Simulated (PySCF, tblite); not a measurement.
# C5H5NO: tautomers

Wanted: tautomers for C5H5NO (`O=c1cc[nH]cc1`).

Programs: tblite 0.8.0 and PySCF 2.14.0, with routines of our own; each step states its level. All values are computed. Atoms count from 0.

### 1 The starting structure

12 atoms, charge 0, multiplicity 1; geometry from: start built from the parent or by distance geometry.

### 2 Relaxing the molecule with GFN2-xTB

What the job is given:

```
{"job": {"kind": "relax", "xc": "GFN2-xTB", "basis": "xTB"}, "charge": 0, "multiplicity": 1}
O      2.605600     0.481700    -0.060200
C      1.339400     0.282100    -0.051600
C      0.435000     1.288900    -0.000300
C     -0.935200     1.030400     0.004400
N     -1.341500    -0.271600     0.039600
C     -0.471800    -1.300100    -0.004300
C      0.911900    -1.044500    -0.035700
H      0.736300     2.344500    -0.000700
H     -1.685500     1.803700     0.044000
H     -2.372700    -0.435600     0.055500
H     -0.850800    -2.319700     0.001600
H      1.631600    -1.861200    -0.044300
```

The run is started by

```console
> OMP_NUM_THREADS=1 python redox_run.py task.json out
```

This one command runs all jobs of the session in turn.

The log of the run:

```text
step      E/eV     max force
  0    -549.57019    6.369
  1    -549.89409    4.745
  2    -550.09192    1.358
  3    -550.11081    0.487
  4    -550.11898    0.313
  5    -550.12698    0.252
  6    -550.13403    0.267
  7    -550.13608    0.122
  8    -550.13728    0.106
  9    -550.13799    0.073
 10    -550.13830    0.044
 11    -550.13844    0.035
 12    -550.13854    0.035
 13    -550.13860    0.028
 14    -550.13862    0.012
 15    -550.13863    0.009
```

Hardware: 1 thread of Arm Neoverse V1, shared host.

Relaxation path:

| step | energy from step 0 (eV) | largest force (eV/Å) |
| --- | --- | --- |
| 0 | 0.0000 | 6.3685 |
| 1 | -0.3239 | 4.7449 |
| 2 | -0.5217 | 1.3584 |
| 3 | -0.5406 | 0.4873 |
| 4 | -0.5488 | 0.3134 |
| 5 | -0.5568 | 0.2517 |
| 6 | -0.5638 | 0.2671 |
| 7 | -0.5659 | 0.1219 |
| 8 | -0.5671 | 0.1056 |
| 9 | -0.5678 | 0.0726 |
| 10 | -0.5681 | 0.0442 |
| 11 | -0.5682 | 0.0350 |
| 12 | -0.5684 | 0.0346 |
| 13 | -0.5684 | 0.0276 |
| 14 | -0.5684 | 0.0124 |
| 15 | -0.5684 | 0.0094 |

Distances of close pairs at the start and the end, largest changes first:

| bond | before (Å) | after (Å) | change (Å) |
| --- | --- | --- | --- |
| C1–C2 | 1.354 | 1.459 | +0.105 |
| C1–C6 | 1.394 | 1.459 | +0.065 |
| C5–C6 | 1.407 | 1.346 | -0.061 |
| O0–C1 | 1.282 | 1.223 | -0.059 |
| C2–C3 | 1.394 | 1.346 | -0.048 |
| N4–H9 | 1.044 | 1.008 | -0.036 |
| C2–H7 | 1.098 | 1.078 | -0.020 |
| N4–C5 | 1.348 | 1.361 | +0.014 |

The final coordinates are the input of the step that follows.

### 3 Harmonic vibrations with GFN2-xTB

What the job is given:

```
{"job": {"kind": "ir", "xc": "GFN2-xTB", "basis": "xTB"}, "charge": 0, "multiplicity": 1}
O      2.622692     0.522663    -0.065469
C      1.423991     0.283863    -0.036928
C      0.398040     1.321186    -0.006585
C     -0.913909     1.020978     0.021826
N     -1.348758    -0.269181     0.025054
C     -0.452736    -1.293935    -0.000604
C      0.873931    -1.067742    -0.031351
H      0.725485     2.348382    -0.007397
H     -1.685319     1.777589     0.044215
H     -2.337053    -0.466438     0.051337
H     -0.875000    -2.288828     0.005117
H      1.571033    -1.889908    -0.051268
```

The log of the run:

```text
mode    cm-1     km/mol
  1     145.4      1.66
  2     375.3      0.00
  3     404.4     18.97
  4     446.1      9.60
  5     485.9      4.61
  6     546.2     84.96
  7     597.4      0.00
  8     667.1      0.08
  9     822.8      0.02
 10     827.1     60.71
 11     833.7      2.67
 12     901.4      0.22
 13     908.5      0.00
 14     951.4     21.95
 15    1036.1     29.82
 16    1073.0      2.75
 17    1185.0      8.33
 18    1198.3     20.18
 19    1223.3      2.80
 20    1318.8      1.43
 21    1363.6     19.04
 22    1455.6     75.56
 23    1589.8     11.06
 24    1636.7    139.35
 25    1688.8    629.23
 26    3067.3     34.81
 27    3069.5     12.64
 28    3114.3     22.36
 29    3114.7      3.34
 30    3451.0     29.01
ZPE 236.256  H(298)-E 253.466  G(298)-E 161.321 kJ/mol  S 309.06 J/(mol K)
```

Which atoms move in the most intense modes:

| cm⁻¹ | km/mol | atoms |
| --- | --- | --- |
| 546 | 85.0 | H9 80 % |
| 827 | 60.7 | C1 26 %, H11 17 %, H7 16 % |
| 1036 | 29.8 | N4 21 %, C5 17 %, C3 17 %, H7 14 % |
| 1456 | 75.6 | N4 44 %, C3 13 %, C5 13 %, H9 11 % |
| 1637 | 139.3 | C3 25 %, C5 25 %, C2 20 %, C6 20 % |
| 1689 | 629.2 | C1 63 %, O0 32 % |
| 3067 | 34.8 | H10 54 %, H8 37 % |
| 3451 | 29.0 | H9 93 % |

### 4 Relaxing the molecule at PBE0-D3(BJ)/def2-SVP

Settings changed since step 3:

```diff
@@ -1,2 +1,2 @@
-{"job": {"kind": "ir", "xc": "GFN2-xTB", "basis": "xTB"}, "charge": 0, "multiplicity": 1}
+{"job": {"xc": "PBE0", "basis": "def2-SVP", "d3": "d3bj", "grid": 1, "kind": "geom"}, "charge": 0, "multiplicity": 1}
 O      2.622692     0.522663    -0.065469
```

The log of the run:

```text
step   0  E = -322.91280061  max force = 0.009061
step   1  E = -322.91355342  max force = 0.001402
step   2  E = -322.91355915  max force = 0.000134
optimisation converged
```

Run time: 16 s. Hardware: 1 thread of Arm Neoverse V1, shared host; peak memory 0.49 GiB.

Along the way:

| step | energy from step 0 (eV) | largest force component (eV/Å) |
| --- | --- | --- |
| 0 | 0.0000 | 0.4659 |
| 1 | -0.0205 | 0.0721 |
| 2 | -0.0206 | 0.0069 |

Distances of close pairs at the start and the end, largest changes first:

| bond | before (Å) | after (Å) | change (Å) |
| --- | --- | --- | --- |
| C6–H11 | 1.078 | 1.091 | +0.013 |
| C2–H7 | 1.078 | 1.091 | +0.013 |
| C3–H8 | 1.081 | 1.092 | +0.011 |
| C5–H10 | 1.081 | 1.092 | +0.011 |
| C5–C6 | 1.346 | 1.356 | +0.010 |
| C2–C3 | 1.346 | 1.356 | +0.010 |
| C1–C6 | 1.459 | 1.467 | +0.008 |
| C1–C2 | 1.459 | 1.467 | +0.008 |

The end geometry stands in the next job.

| at the end point | value |
| --- | --- |
| point group (found at 0.08 Å tolerance) | C2v |
| rotational constants (GHz, main isotopes) | 5.735, 2.703, 1.837 |
| dipole moment (D) | 6.69 |

### 5 Single point (C5H5NO): PBE0-D3(BJ)/def2-TZVP

Geometry: PBE0-D3(BJ)/def2-SVP.

What the job is given:

```
{"job": {"kind": "sp", "xc": "PBE0", "basis": "def2-TZVP", "d3": "d3bj", "grid": 2}, "charge": 0, "multiplicity": 1}
O      2.630165     0.532873    -0.062919
C      1.432271     0.289860    -0.036170
C      0.397563     1.329168    -0.007716
C     -0.923160     1.022683     0.021412
N     -1.350536    -0.274426     0.025373
C     -0.452077    -1.302719     0.000462
C      0.883744    -1.070613    -0.029402
H      0.721151     2.371072    -0.010284
H     -1.707396     1.782540     0.043204
H     -2.340182    -0.475116     0.047746
H     -0.879084    -2.307953     0.006075
H      1.587126    -1.904339    -0.049139
```

The log of the run:

```text
coarse grid: 10680 points
cycle   1  E = -323.0998732648  dE =  1.396e+00  |g| = 8.857e-01  |ddm| = 2.924e+00
cycle   2  E = -319.3609099230  dE =  3.739e+00  |g| = 3.094e+00  |ddm| = 1.686e+01
cycle   3  E = -323.2229684588  dE = -3.862e+00  |g| = 4.262e-01  |ddm| = 1.676e+01
cycle   4  E = -323.2683268366  dE = -4.536e-02  |g| = 2.527e-01  |ddm| = 5.749e-01
cycle   5  E = -323.2798549415  dE = -1.153e-02  |g| = 1.018e-01  |ddm| = 2.908e-01
cycle   6  E = -323.2818712620  dE = -2.016e-03  |g| = 3.270e-02  |ddm| = 1.016e-01
cycle   7  E = -323.2821303227  dE = -2.591e-04  |g| = 4.942e-03  |ddm| = 2.943e-02
cycle   8  E = -323.2821350968  dE = -4.774e-06  |g| = 1.433e-03  |ddm| = 1.140e-02
final grid: 105104 points
cycle   9  E = -323.2672789608  dE = -3.777e-05  |g| = 1.267e-02  |ddm| = 9.377e-02
cycle  10  E = -323.2671645540  dE =  1.144e-04  |g| = 2.685e-02  |ddm| = 4.346e-02
cycle  11  E = -323.2673105884  dE = -1.460e-04  |g| = 1.779e-03  |ddm| = 3.700e-02
cycle  12  E = -323.2673112700  dE = -6.816e-07  |g| = 4.779e-04  |ddm| = 3.662e-03
cycle  13  E = -323.2673113130  dE = -4.298e-08  |g| = 2.336e-04  |ddm| = 5.121e-04
cycle  14  E = -323.2673113264  dE = -1.339e-08  |g| = 5.921e-05  |ddm| = 1.971e-04
cycle  15  E = -323.2673113271  dE = -7.462e-10  |g| = 1.474e-05  |ddm| = 4.270e-05
converged SCF energy = -323.2673113271
```

Run time: 14 s. Hardware: 1 thread of Arm Neoverse V1, shared host; peak memory 0.71 GiB.

### 6 Single point (C5H5NO): PBE0-D3(BJ)/def2-TZVP in tetrahydrofuran

Geometry: PBE0-D3(BJ)/def2-SVP.

Settings changed since step 5:

```diff
@@ -1,2 +1,2 @@
-{"job": {"kind": "sp", "xc": "PBE0", "basis": "def2-TZVP", "d3": "d3bj", "grid": 2}, "charge": 0, "multiplicity": 1}
+{"job": {"kind": "sp", "xc": "PBE0", "basis": "def2-TZVP", "d3": "d3bj", "grid": 2, "solvent": "tetrahydrofuran"}, "charge": 0, "multiplicity": 1}
 O      2.630165     0.532873    -0.062919
```

The log of the run:

```text
final grid: 105104 points
cycle   1  E = -323.2837909266  dE = -1.582e-03  |g| = 9.680e-02  |ddm| = 4.712e-01
cycle   2  E = -323.2779854146  dE =  5.806e-03  |g| = 1.909e-01  |ddm| = 5.166e-01
cycle   3  E = -323.2860571610  dE = -8.072e-03  |g| = 1.006e-02  |ddm| = 3.004e-01
cycle   4  E = -323.2860770955  dE = -1.993e-05  |g| = 5.050e-03  |ddm| = 1.007e-02
cycle   5  E = -323.2860822405  dE = -5.145e-06  |g| = 1.861e-03  |ddm| = 3.703e-03
cycle   6  E = -323.2860828612  dE = -6.207e-07  |g| = 6.055e-04  |ddm| = 3.513e-03
cycle   7  E = -323.2860829394  dE = -7.816e-08  |g| = 1.923e-04  |ddm| = 8.105e-04
cycle   8  E = -323.2860829476  dE = -8.238e-09  |g| = 4.580e-05  |ddm| = 3.280e-04
converged SCF energy = -323.2860829476
```

Wall time 12 s (1 thread of Arm Neoverse V1, shared host); peak memory 0.75 GiB.

### 7 Relaxing the molecule with GFN2-xTB

This step treats C5H5NO, `Oc1ccncc1`.

What the job is given:

```
{"job": {"kind": "relax", "xc": "GFN2-xTB", "basis": "xTB"}, "charge": 0, "multiplicity": 1}
O      2.196300    -0.486000    -0.428200
C      0.820700    -0.228000    -0.229100
C     -0.088200    -1.266300    -0.092500
C     -1.427900    -0.904100     0.099300
N     -1.776900     0.352800     0.228200
C     -0.944700     1.392100     0.113200
C      0.417100     1.098700    -0.108100
H      2.850500    -0.265000     0.321300
H      0.248800    -2.290600    -0.184900
H     -2.185200    -1.723400     0.214200
H     -1.230000     2.424300     0.194700
H      1.121900     1.894100    -0.180300
```

The log of the run:

```text
step      E/eV     max force
  0    -549.78247    2.824
  1    -549.98304    1.376
  2    -550.08049    0.985
  3    -550.15350    0.670
  4    -550.17640    0.385
  5    -550.19031    0.303
  6    -550.20091    0.332
  7    -550.21181    0.325
  8    -550.22110    0.327
  9    -550.23243    0.339
 10    -550.24873    0.429
 11    -550.27090    0.506
 12    -550.29704    0.524
 13    -550.31165    1.349
 14    -550.34403    0.604
 15    -550.36272    0.394
 16    -550.37663    0.444
 17    -550.38279    0.417
 18    -550.39031    0.284
 19    -550.39563    0.166
 20    -550.39876    0.234
 21    -550.39976    0.252
 22    -550.40297    0.273
 23    -550.40566    0.261
 24    -550.40889    0.132
 25    -550.41001    0.118
 26    -550.41129    0.122
 27    -550.41250    0.127
 28    -550.41407    0.129
 29    -550.41512    0.093
 30    -550.41579    0.080
 31    -550.41623    0.050
 32    -550.41658    0.044
 33    -550.41693    0.059
 34    -550.41729    0.057
 35    -550.41761    0.043
 36    -550.41778    0.020
 37    -550.41783    0.016
 38    -550.41785    0.019
 39    -550.41787    0.017
 40    -550.41790    0.011
 41    -550.41791    0.007
```

Hardware: 1 thread of Arm Neoverse V1, shared host.

The steps of the relaxation: (not every step is listed)

| step | energy from step 0 (eV) | largest force (eV/Å) |
| --- | --- | --- |
| 0 | 0.0000 | 2.8238 |
| 1 | -0.2006 | 1.3764 |
| 2 | -0.2980 | 0.9849 |
| 3 | -0.3710 | 0.6701 |
| 4 | -0.3939 | 0.3845 |
| 5 | -0.4078 | 0.3028 |
| 6 | -0.4184 | 0.3325 |
| 7 | -0.4293 | 0.3246 |
| 8 | -0.4386 | 0.3268 |
| 10 | -0.4663 | 0.4292 |
| 12 | -0.5146 | 0.5238 |
| 14 | -0.5616 | 0.6042 |
| 16 | -0.5942 | 0.4439 |
| 18 | -0.6078 | 0.2835 |
| 20 | -0.6163 | 0.2343 |
| 22 | -0.6205 | 0.2729 |
| 24 | -0.6264 | 0.1324 |
| 26 | -0.6288 | 0.1224 |
| 28 | -0.6316 | 0.1293 |
| 30 | -0.6333 | 0.0797 |
| 32 | -0.6341 | 0.0445 |
| 34 | -0.6348 | 0.0566 |
| 36 | -0.6353 | 0.0203 |
| 37 | -0.6354 | 0.0163 |
| 38 | -0.6354 | 0.0185 |
| 39 | -0.6354 | 0.0166 |
| 40 | -0.6354 | 0.0108 |
| 41 | -0.6354 | 0.0073 |

Distances of close pairs at the start and the end, largest changes first:

| bond | before (Å) | after (Å) | change (Å) |
| --- | --- | --- | --- |
| O0–C1 | 1.414 | 1.352 | -0.062 |
| O0–H7 | 1.019 | 0.966 | -0.053 |
| C3–H9 | 1.122 | 1.082 | -0.040 |
| C5–C6 | 1.411 | 1.384 | -0.026 |
| C2–C3 | 1.401 | 1.382 | -0.019 |
| C6–H11 | 1.065 | 1.081 | +0.016 |
| N4–C5 | 1.336 | 1.321 | -0.015 |
| C3–N4 | 1.311 | 1.323 | +0.013 |

The next job starts from the end point, and lists it.

### 8 Vibrational analysis with GFN2-xTB

What the job is given:

```
{"job": {"kind": "ir", "xc": "GFN2-xTB", "basis": "xTB"}, "charge": 0, "multiplicity": 1}
O      2.176801    -0.650880    -0.189912
C      0.879232    -0.286566    -0.080784
C     -0.100161    -1.277697    -0.049473
C     -1.420826    -0.885735     0.063473
N     -1.811650     0.376258     0.141120
C     -0.878982     1.311140     0.111192
C      0.474929     1.042808     0.003270
H      2.744079     0.130613    -0.195588
H      0.185364    -2.314667    -0.111021
H     -2.213641    -1.621205     0.093375
H     -1.234325     2.331097     0.178568
H      1.201578     1.843461    -0.016274
```

The log of the run:

```text
mode    cm-1     km/mol
  1     210.6      3.01
  2     342.2      6.20
  3     384.5     10.29
  4     463.5    161.64
  5     498.1      0.41
  6     510.0      1.82
  7     631.0      1.51
  8     694.1     15.34
  9     798.7     27.44
 10     843.2     60.97
 11     872.0      0.38
 12     907.7      0.94
 13     922.8      0.12
 14    1010.8      2.67
 15    1083.2      3.97
 16    1107.7      3.92
 17    1139.4    145.50
 18    1200.5     20.82
 19    1272.9     27.82
 20    1279.9    120.93
 21    1305.9     31.10
 22    1398.1     17.04
 23    1478.0     52.47
 24    1572.6     62.67
 25    1582.3    210.56
 26    3056.4     18.48
 27    3063.9     32.18
 28    3067.4     45.49
 29    3116.7     17.86
 30    3502.6     22.01
ZPE 235.164  H(298)-E 252.117  G(298)-E 158.982 kJ/mol  S 312.38 J/(mol K)
```

Hardware: 1 thread of Arm Neoverse V1, shared host.

The strongest bands and the atoms that carry them (share of the mass-weighted mode):

| cm⁻¹ | km/mol | atoms |
| --- | --- | --- |
| 464 | 161.6 | H7 85 % |
| 843 | 61.0 | O0 26 %, C5 19 %, C3 18 %, N4 11 % |
| 1139 | 145.5 | H7 64 % |
| 1280 | 120.9 | H10 34 %, C1 19 %, H11 12 % |
| 1478 | 52.5 | C1 27 %, C3 13 %, C5 12 % |
| 1573 | 62.7 | C1 35 %, N4 17 %, C6 15 %, C3 14 % |
| 1582 | 210.6 | C5 24 %, C2 23 %, C3 16 %, C6 16 % |
| 3067 | 45.5 | H11 64 %, H10 28 % |

### 9 Relaxing the molecule at PBE0-D3(BJ)/def2-SVP

This step treats C₅H₅NO, `Oc1ccncc1`.

Settings changed since step 8:

```diff
@@ -1,2 +1,2 @@
-{"job": {"kind": "ir", "xc": "GFN2-xTB", "basis": "xTB"}, "charge": 0, "multiplicity": 1}
+{"job": {"xc": "PBE0", "basis": "def2-SVP", "d3": "d3bj", "grid": 1, "kind": "geom"}, "charge": 0, "multiplicity": 1}
 O      2.176801    -0.650880    -0.189912
```

The log of the run:

```text
step   0  E = -322.91456139  max force = 0.013012
step   1  E = -322.91569869  max force = 0.001822
step   2  E = -322.91571747  max force = 0.000270
step   3  E = -322.91572405  max force = 0.000541
step   4  E = -322.91573303  max force = 0.000601
step   5  E = -322.91573458  max force = 0.000159
optimisation converged
```

It took 31 s on 1 thread of Arm Neoverse V1, shared host; peak memory 0.5 GiB.

Relaxation path:

| step | energy from step 0 (eV) | largest force component (eV/Å) |
| --- | --- | --- |
| 0 | 0.0000 | 0.6691 |
| 1 | -0.0309 | 0.0937 |
| 2 | -0.0315 | 0.0139 |
| 3 | -0.0316 | 0.0278 |
| 4 | -0.0319 | 0.0309 |
| 5 | -0.0319 | 0.0082 |

Distances of close pairs at the start and the end, largest changes first:

| bond | before (Å) | after (Å) | change (Å) |
| --- | --- | --- | --- |
| C3–H9 | 1.082 | 1.096 | +0.014 |
| C5–H10 | 1.082 | 1.096 | +0.014 |
| C2–H8 | 1.077 | 1.091 | +0.014 |
| C6–H11 | 1.081 | 1.094 | +0.012 |
| O0–C1 | 1.352 | 1.342 | -0.010 |
| C3–N4 | 1.323 | 1.333 | +0.010 |
| C5–C6 | 1.384 | 1.393 | +0.009 |
| N4–C5 | 1.321 | 1.329 | +0.008 |

The final coordinates are the input of the step that follows.

| at the end point | value |
| --- | --- |
| point group (found at 0.08 Å tolerance) | Cs |
| rotational constants (GHz, main isotopes) | 6.011, 2.647, 1.838 |
| dipole moment (D) | 2.85 |

### 10 Single point (C₅H₅NO, Oc1ccncc1): PBE0-D3(BJ)/def2-TZVP

Geometry: PBE0-D3(BJ)/def2-SVP.

What the job is given:

```
{"job": {"kind": "sp", "xc": "PBE0", "basis": "def2-TZVP", "d3": "d3bj", "grid": 2}, "charge": 0, "multiplicity": 1}
O      2.175528    -0.674761    -0.003510
C      0.889064    -0.293714    -0.004708
C     -0.101658    -1.279824    -0.035383
C     -1.432070    -0.876674    -0.035391
N     -1.832261     0.394466    -0.007793
C     -0.881675     1.322965     0.020801
C      0.483482     1.044027     0.023947
H      2.742091     0.104617     0.018751
H      0.179673    -2.333633    -0.058950
H     -2.223052    -1.635104    -0.059543
H     -1.216188     2.366799     0.043445
H      1.216327     1.855748     0.048588
```

The log of the run:

```text
coarse grid: 10680 points
cycle   1  E = -323.2128983902  dE =  1.298e+00  |g| = 6.081e-01  |ddm| = 2.959e+00
cycle   2  E = -323.1624536616  dE =  5.044e-02  |g| = 8.221e-01  |ddm| = 1.768e+00
cycle   3  E = -323.2832745276  dE = -1.208e-01  |g| = 1.130e-01  |ddm| = 1.145e+00
cycle   4  E = -323.2855553995  dE = -2.281e-03  |g| = 4.936e-02  |ddm| = 1.053e-01
cycle   5  E = -323.2860913407  dE = -5.359e-04  |g| = 1.634e-02  |ddm| = 5.649e-02
cycle   6  E = -323.2861535922  dE = -6.225e-05  |g| = 5.559e-03  |ddm| = 2.377e-02
cycle   7  E = -323.2861602024  dE = -6.610e-06  |g| = 1.094e-03  |ddm| = 5.720e-03
final grid: 105104 points
cycle   8  E = -323.2703605792  dE = -5.987e-05  |g| = 8.275e-03  |ddm| = 9.024e-02
cycle   9  E = -323.2703427270  dE =  1.785e-05  |g| = 1.246e-02  |ddm| = 2.062e-02
cycle  10  E = -323.2703742943  dE = -3.157e-05  |g| = 1.560e-03  |ddm| = 1.334e-02
cycle  11  E = -323.2703747929  dE = -4.986e-07  |g| = 5.386e-04  |ddm| = 1.832e-03
cycle  12  E = -323.2703748559  dE = -6.295e-08  |g| = 2.067e-04  |ddm| = 5.621e-04
cycle  13  E = -323.2703748654  dE = -9.583e-09  |g| = 4.074e-05  |ddm| = 2.618e-04
converged SCF energy = -323.2703748654
```

It took 13 s on 1 thread of Arm Neoverse V1, shared host; peak memory 0.72 GiB.

### 11 Single point (C₅H₅NO, Oc1ccncc1): PBE0-D3(BJ)/def2-TZVP in tetrahydrofuran

Geometry: PBE0-D3(BJ)/def2-SVP.

Settings changed since step 10:

```diff
@@ -1,2 +1,2 @@
-{"job": {"kind": "sp", "xc": "PBE0", "basis": "def2-TZVP", "d3": "d3bj", "grid": 2}, "charge": 0, "multiplicity": 1}
+{"job": {"kind": "sp", "xc": "PBE0", "basis": "def2-TZVP", "d3": "d3bj", "grid": 2, "solvent": "tetrahydrofuran"}, "charge": 0, "multiplicity": 1}
 O      2.175528    -0.674761    -0.003510
```

The log of the run:

```text
final grid: 105104 points
cycle   1  E = -323.2809696889  dE = -1.002e-03  |g| = 4.260e-02  |ddm| = 3.542e-01
cycle   2  E = -323.2801985567  dE =  7.711e-04  |g| = 7.202e-02  |ddm| = 1.708e-01
cycle   3  E = -323.2814417310  dE = -1.243e-03  |g| = 6.114e-03  |ddm| = 8.244e-02
cycle   4  E = -323.2814495114  dE = -7.780e-06  |g| = 1.926e-03  |ddm| = 6.964e-03
cycle   5  E = -323.2814503471  dE = -8.357e-07  |g| = 6.408e-04  |ddm| = 2.864e-03
cycle   6  E = -323.2814504318  dE = -8.471e-08  |g| = 2.820e-04  |ddm| = 1.355e-03
cycle   7  E = -323.2814504519  dE = -2.010e-08  |g| = 5.496e-05  |ddm| = 3.132e-04
cycle   8  E = -323.2814504525  dE = -6.339e-10  |g| = 2.126e-05  |ddm| = 9.519e-05
converged SCF energy = -323.2814504525
```

Run time: 13 s. Hardware: 1 thread of Arm Neoverse V1, shared host; peak memory 0.75 GiB.

### 12 Relaxing the molecule with GFN2-xTB

This step treats C5H5NO, `O=C1C=CN=CC1`.

What the job is given:

```
{"job": {"kind": "relax", "xc": "GFN2-xTB", "basis": "xTB"}, "charge": 0, "multiplicity": 1}
O      0.397000     2.300300     0.333900
C      0.211000     1.080700     0.119400
C      1.419600     0.285300    -0.195300
C      1.231800    -0.983700    -0.424700
N     -0.058800    -1.594100    -0.281900
C     -1.104000    -0.926100    -0.005900
C     -1.138700     0.537100     0.263500
H      2.409900     0.757600    -0.279400
H      2.056800    -1.653100    -0.660400
H     -2.046800    -1.461300     0.071100
H     -1.473600     0.597500     1.342100
H     -1.901800     1.058400    -0.334600
```

The log of the run:

```text
step      E/eV     max force
  0    -549.03404    4.780
  1    -549.18717    4.841
  2    -549.33809    1.121
  3    -549.39576    0.837
  4    -549.46760    0.789
  5    -549.48443    0.356
  6    -549.48883    0.217
  7    -549.49163    0.167
  8    -549.49414    0.163
  9    -549.49571    0.099
 10    -549.49653    0.086
 11    -549.49727    0.073
 12    -549.49764    0.051
 13    -549.49785    0.045
 14    -549.49801    0.037
 15    -549.49814    0.036
 16    -549.49822    0.021
 17    -549.49827    0.014
 18    -549.49829    0.014
 19    -549.49831    0.011
 20    -549.49832    0.010
```

Step by step:

| step | energy from step 0 (eV) | largest force (eV/Å) |
| --- | --- | --- |
| 0 | 0.0000 | 4.7797 |
| 1 | -0.1531 | 4.8407 |
| 2 | -0.3040 | 1.1208 |
| 3 | -0.3617 | 0.8373 |
| 4 | -0.4336 | 0.7888 |
| 5 | -0.4504 | 0.3561 |
| 6 | -0.4548 | 0.2172 |
| 7 | -0.4576 | 0.1673 |
| 8 | -0.4601 | 0.1633 |
| 9 | -0.4617 | 0.0987 |
| 10 | -0.4625 | 0.0863 |
| 11 | -0.4632 | 0.0732 |
| 12 | -0.4636 | 0.0511 |
| 13 | -0.4638 | 0.0450 |
| 14 | -0.4640 | 0.0373 |
| 15 | -0.4641 | 0.0361 |
| 16 | -0.4642 | 0.0212 |
| 17 | -0.4642 | 0.0140 |
| 18 | -0.4642 | 0.0143 |
| 19 | -0.4643 | 0.0114 |
| 20 | -0.4643 | 0.0099 |

Distances of close pairs at the start and the end, largest changes first:

| bond | before (Å) | after (Å) | change (Å) |
| --- | --- | --- | --- |
| C1–C6 | 1.462 | 1.519 | +0.057 |
| C3–N4 | 1.435 | 1.378 | -0.057 |
| C2–C3 | 1.303 | 1.345 | +0.042 |
| O0–C1 | 1.252 | 1.213 | -0.040 |
| C6–H10 | 1.131 | 1.096 | -0.035 |
| C2–H7 | 1.100 | 1.079 | -0.021 |
| C1–C2 | 1.481 | 1.460 | -0.021 |
| C3–H8 | 1.088 | 1.082 | -0.006 |

The end geometry stands in the next job.

(Part 1 of 4 ends here.)
